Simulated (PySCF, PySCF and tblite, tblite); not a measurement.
# C₃H₄F₂N₂Si: a path driven as a shift of bonds, and NMR exchange

How fast is a shift of bonds in C₃H₄F₂N₂Si (`Fc1cc(F)n([SiH3])n1`), and when do the exchanging lines merge?

Programs: PySCF 2.14.0 with density-fitted response routines of our own, and tblite 0.8.0. All values are computed, except where a source is named. Atoms count from 0 throughout.

## 1. The starting structure

12 atoms, charge 0, multiplicity 1; geometry from: force field or distance geometry start.

Bonds of the start (Å): C1–C2 1.40, C1–N7 1.35, C2–C3 1.36, C2–H8 1.08, C3–F4 1.34, C3–N5 1.37, F0–C1 1.33, N5–N7 1.34, N5–Si6 1.77, Si6–H10 1.49, Si6–H11 1.48, Si6–H9 1.49.

## 2. GFN2-xTB relaxation, start minimum

The job: settings as JSON, then the geometry in Å.

```
{"job": {"xc": "GFN2-xTB", "basis": "xTB", "kind": "relax"}, "charge": 0, "multiplicity": 1}
F     -2.714000    -1.642600    -0.717000
C     -1.688400    -0.855400    -0.402800
C     -1.809100     0.466700     0.037100
C     -0.526500     0.880300     0.241300
F     -0.148500     2.085400     0.679500
N      0.275000    -0.190500    -0.048200
Si     2.040300    -0.141500     0.080300
N     -0.410500    -1.274100    -0.443300
H     -2.716100     1.042700     0.164500
H      2.657500    -1.444000    -0.296100
H      2.446600     0.162300     1.481500
H      2.595000     0.910000    -0.802800
```

Run with:

```bash
OMP_NUM_THREADS=1 python ens_run.py task.json out
```

One launch serves the whole session.

Standard output:

```text
step      E/eV     max force
  0    -694.21998    2.278
  1    -694.34803    1.018
  2    -694.40204    0.632
  3    -694.42804    0.383
  4    -694.43907    0.324
  5    -694.45889    0.326
  6    -694.47068    0.323
  7    -694.47900    0.312
  8    -694.48596    0.240
  9    -694.49179    0.232
 10    -694.49525    0.150
 11    -694.49719    0.119
 12    -694.49868    0.110
 13    -694.50031    0.115
 14    -694.50153    0.095
 15    -694.50214    0.053
 16    -694.50244    0.046
 17    -694.50269    0.050
 18    -694.50294    0.052
 19    -694.50316    0.050
 20    -694.50342    0.041
 21    -694.50377    0.063
 22    -694.50421    0.077
 23    -694.50462    0.058
 24    -694.50484    0.034
 25    -694.50494    0.026
 26    -694.50504    0.029
 27    -694.50517    0.040
 28    -694.50537    0.048
 29    -694.50559    0.040
 30    -694.50576    0.028
 31    -694.50586    0.028
 32    -694.50590    0.019
 33    -694.50593    0.018
 34    -694.50595    0.014
 35    -694.50597    0.014
 36    -694.50599    0.013
 37    -694.50601    0.009
 38    -694.50602    0.006
 39    -694.50602    0.004
 40    -694.50602    0.003
 41    -694.50602    0.002
```

Gain 0.286 eV; displacement 0.10 Å root mean square.

## 3. Relaxed scan, to the middle

The job: settings as JSON, then the geometry in Å.

```
{"job": {"xc": "GFN2-xTB", "basis": "xTB", "coordinate": [["d", [6, 5], 1], ["d", [6, 7], -1]], "kind": "drive"}, "charge": 0, "multiplicity": 1}
F     -2.585902    -1.705414    -0.732554
C     -1.630814    -0.853336    -0.389970
C     -1.829507     0.475712     0.034332
C     -0.541830     0.883847     0.253221
F     -0.070063     2.055042     0.669102
N      0.320930    -0.113076    -0.018094
Si     2.089680    -0.141645     0.088245
N     -0.368518    -1.197938    -0.420461
H     -2.744817     1.013093     0.151099
H      2.402265    -1.494900    -0.333108
H      2.404601     0.164567     1.482692
H      2.555176     0.913364    -0.810532
```

Standard output:

```text
point  coordinate     E/eV
  0     -0.822     -694.46700
  1     -0.686     -694.35474
  2     -0.539     -694.17803
  3     -0.363     -693.97563
  4     -0.158     -693.88528
  5      0.026     -693.94170
```

The highest point is number 4, 13.4 kcal/mol above the first.

## 4. Relaxed scan, from the middle, back

The job: settings as JSON, then the geometry in Å.

```
{"job": {"xc": "GFN2-xTB", "basis": "xTB", "coordinate": [["d", [6, 5], 1], ["d", [6, 7], -1]], "kind": "drive"}, "charge": 0, "multiplicity": 1}
F     -1.855029    -1.839117    -0.745295
C     -1.262868    -0.728154    -0.334399
C     -1.853525     0.473487     0.034865
C     -0.754094     1.259425     0.368635
F     -0.755746     2.513936     0.791917
N      0.369643     0.581965     0.208548
Si     1.917734    -0.499690    -0.051227
N      0.051001    -0.647786    -0.226712
H     -2.889794     0.729652     0.054872
H      2.227474    -1.878662    -0.462758
H      2.343114    -0.349815     1.330315
H      2.465705     0.396460    -1.054619
```

Standard output:

```text
point  coordinate     E/eV
  0     -0.082     -693.89814
  1     -0.234     -693.89647
  2     -0.391     -694.00420
  3     -0.527     -694.16415
  4     -0.642     -694.30691
  5     -0.748     -694.41468
  6     -0.852     -694.48315
  7     -0.951     -694.50586
```

The highest point is number 1, 0.0 kcal/mol above the first.

## 5. Relaxed scan, from the middle, on

job is that of step 4.

Standard output:

```text
point  coordinate     E/eV
  0      0.174     -694.02858
  1      0.295     -694.11382
  2      0.414     -694.20818
  3      0.528     -694.30254
  4      0.639     -694.38788
  5      0.747     -694.45543
  6      0.848     -694.49605
  7      0.942     -694.50119
```

## 6. Nudged elastic band, leg 1

The job: settings as JSON, then the geometry in Å.

```
{"job": {"xc": "GFN2-xTB", "basis": "xTB", "kind": "neb"}, "charge": 0, "multiplicity": 1}
F     -2.578053    -1.695041    -0.785788
C     -1.626322    -0.849274    -0.419167
C     -1.829754     0.467295     0.040042
C     -0.543716     0.873803     0.271001
F     -0.076620     2.035223     0.718100
N      0.322577    -0.112884    -0.025074
Si     2.091976    -0.137715     0.069469
N     -0.362854    -1.188675    -0.457448
H     -2.746951     0.998059     0.170609
H      2.399530    -1.514036    -0.273734
H      2.412057     0.249453     1.442150
H      2.558390     0.860210    -0.892035
```

Standard output:

```text
image   E - E0 / eV
  0       0.0000
  1       0.1624
  2       0.6210
  3       0.4493
  4       0.1439
  5       0.0069
  6       0.0016
```

The highest point is number 2, 14.3 kcal/mol above the first.

## 7. Saddle search, leg 1

The job: settings as JSON, then the geometry in Å.

```
{"job": {"xc": "GFN2-xTB", "basis": "xTB", "kind": "saddle"}, "charge": 0, "multiplicity": 1}
F     -1.993290    -1.831967    -0.746638
C     -1.330120    -0.758062    -0.343702
C     -1.864756     0.468580     0.047406
C     -0.731351     1.201571     0.363465
F     -0.659587     2.451757     0.796846
N      0.356146     0.467284     0.171713
Si     1.956626    -0.418755    -0.018403
N     -0.014138    -0.748165    -0.268257
H     -2.889454     0.765707     0.087701
H      2.215351    -1.802655    -0.420338
H      2.423159    -0.260197     1.354270
H      2.531416     0.464903    -1.024062
```

Standard output:

```text
step      E/eV     max force
  0    -693.88492   0.0491
  1    -693.88756   0.0182
  2    -693.89364   0.0573
  3    -693.89044   0.0251
  4    -693.89436   0.0362
  5    -693.89939   0.0422
  6    -693.90537   0.0455
  7    -693.91200   0.0539
  8    -693.91931   0.0576
  9    -693.92581   0.0596
 10    -693.93313   0.0639
 11    -693.94135   0.0645
 12    -693.94981   0.0680
 13    -693.95718   0.0678
 14    -693.96676   0.0701
 15    -693.97551   0.0747
 16    -693.98301   0.0539
 17    -693.99152   0.0980
 18    -693.98645   0.0331
 19    -693.99107   0.0343
 20    -693.99434   0.0347
 21    -693.99611   0.0158
 22    -693.99634   0.0110
 23    -693.99635   0.0000
lowest wavenumbers (cm-1): -143.7 104.3 198.3 218.2 294.6 377.1
```

Point group Cs; 1 imaginary mode, 144i cm⁻¹, carried by Si6, H10, H9, F0. Steps downhill from it reached both ends.

## 8. DFT refinement, start: PBE0-D3(BJ)/def2-SVP

The job: settings as JSON, then the geometry in Å.

```
{"job": {"xc": "PBE0", "basis": "def2-SVP", "kind": "refine"}, "charge": 0, "multiplicity": 1}
F     -2.585902    -1.705414    -0.732554
C     -1.630814    -0.853336    -0.389970
C     -1.829507     0.475712     0.034332
C     -0.541830     0.883847     0.253221
F     -0.070063     2.055042     0.669102
N      0.320930    -0.113076    -0.018094
Si     2.089680    -0.141645     0.088245
N     -0.368518    -1.197938    -0.420461
H     -2.744817     1.013093     0.151099
H      2.402265    -1.494900    -0.333108
H      2.404601     0.164567     1.482692
H      2.555176     0.913364    -0.810532
```

Standard output:

```text
step      E/eV     max force
  0    -19440.11792   1.0532
  1    -19440.20067   0.2759
  2    -19440.20348   0.1464
  3    -19440.20225   0.1776
  4    -19440.20380   0.2157
  5    -19440.20628   0.0772
  6    -19440.20761   0.0805
  7    -19440.20824   0.1792
  8    -19440.21036   0.1324
  9    -19440.21141   0.0999
 10    -19440.21358   0.1611
 11    -19440.21598   0.1322
 12    -19440.21868   0.1735
 13    -19440.22266   0.1626
 14    -19440.21790   0.2934
 15    -19440.22503   0.0869
 16    -19440.22670   0.0527
 17    -19440.22742   0.1617
 18    -19440.22839   0.1122
 19    -19440.22908   0.1182
 20    -19440.22947   0.0948
 21    -19440.22937   0.1301
 22    -19440.22985   0.0698
 23    -19440.23003   0.0548
 24    -19440.23017   0.0293
```

It took 4.4 min on 1 thread of Arm Neoverse V1, shared host; peak memory 0.63 GiB.

Diagnosis: The run ended before it met its thresholds. Numbers from the part that failed are no properties of the molecule.

## 9. Shieldings, start: PBE0/pcSseg-1 in acetonitrile

Changed since step 8:

```diff
@@ -1,2 +1,2 @@
-{"job": {"xc": "PBE0", "basis": "def2-SVP", "kind": "refine"}, "charge": 0, "multiplicity": 1}
+{"job": {"kind": "nmr", "xc": "PBE0", "basis": "pcSseg-1", "solvent": "acetonitrile", "pop": false}, "charge": 0, "multiplicity": 1}
 F     -2.585902    -1.705414    -0.732554
```

Standard output:

```text
coarse grid: 11664 points
cycle   1  E = -714.6390632781  dE =  1.524e+00  |g| = 6.301e-01  |ddm| = 3.373e+00
cycle   2  E = -714.5859841637  dE =  5.308e-02  |g| = 8.529e-01  |ddm| = 9.483e-01
cycle   3  E = -714.7092136431  dE = -1.232e-01  |g| = 8.332e-02  |ddm| = 5.614e-01
cycle   4  E = -714.7102174749  dE = -1.004e-03  |g| = 4.331e-02  |ddm| = 8.108e-02
cycle   5  E = -714.7106062260  dE = -3.888e-04  |g| = 8.988e-03  |ddm| = 3.620e-02
cycle   6  E = -714.7106187472  dE = -1.252e-05  |g| = 3.932e-03  |ddm| = 9.476e-03
cycle   7  E = -714.7106216159  dE = -2.869e-06  |g| = 9.570e-04  |ddm| = 3.161e-03
final grid: 112232 points
cycle   8  E = -714.7650426406  dE = -2.888e-05  |g| = 6.849e-03  |ddm| = 2.762e-02
cycle   9  E = -714.7650296989  dE =  1.294e-05  |g| = 1.093e-02  |ddm| = 1.335e-02
cycle  10  E = -714.7650521670  dE = -2.247e-05  |g| = 1.029e-03  |ddm| = 7.977e-03
cycle  11  E = -714.7650523841  dE = -2.171e-07  |g| = 3.743e-04  |ddm| = 9.859e-04
cycle  12  E = -714.7650524121  dE = -2.801e-08  |g| = 1.075e-04  |ddm| = 3.097e-04
cycle  13  E = -714.7650524139  dE = -1.780e-09  |g| = 2.324e-05  |ddm| = 8.457e-05
cycle  14  E = -714.7650524140  dE = -9.823e-11  |g| = 5.906e-06  |ddm| = 1.765e-05
converged SCF energy = -714.7650524140

GIAO shielding tensors (ppm)
atom      isotropic    diamagn.    paramagn.     s11        s22        s33       span
  0 F      301.563     470.295    -168.731    206.371    334.300    364.018    157.647
  1 C       14.480     253.278    -238.798    -63.240     41.743     64.939    128.179
  2 C      105.422     260.476    -155.054     64.888     86.169    165.208    100.320
  3 C       17.980     249.729    -231.750    -46.764     35.292     65.411    112.175
  4 F      298.439     473.624    -175.185    208.590    312.309    374.419    165.829
  5 N       83.345     331.792    -248.447     10.678     91.444    147.913    137.235
  6 Si     395.170     880.292    -485.122    365.150    383.099    437.262     72.112
  7 N      -18.426     326.820    -345.245   -222.693     24.517    142.899    365.592
  8 H       25.763      30.018      -4.255     22.424     25.852     29.012      6.589
  9 H       26.611      28.975      -2.365     22.417     26.227     31.188      8.771
 10 H       26.480      28.998      -2.519     22.896     25.115     31.429      8.533
 11 H       26.480      28.992      -2.512     22.900     25.105     31.435      8.535
```

Wall time 16 s (1 thread of Arm Neoverse V1, shared host); peak memory 0.83 GiB.

In short: HOMO -7.53 eV, LUMO 0.15 eV; dipole 3.20 D.

(Part 1 of 2 ends here.)
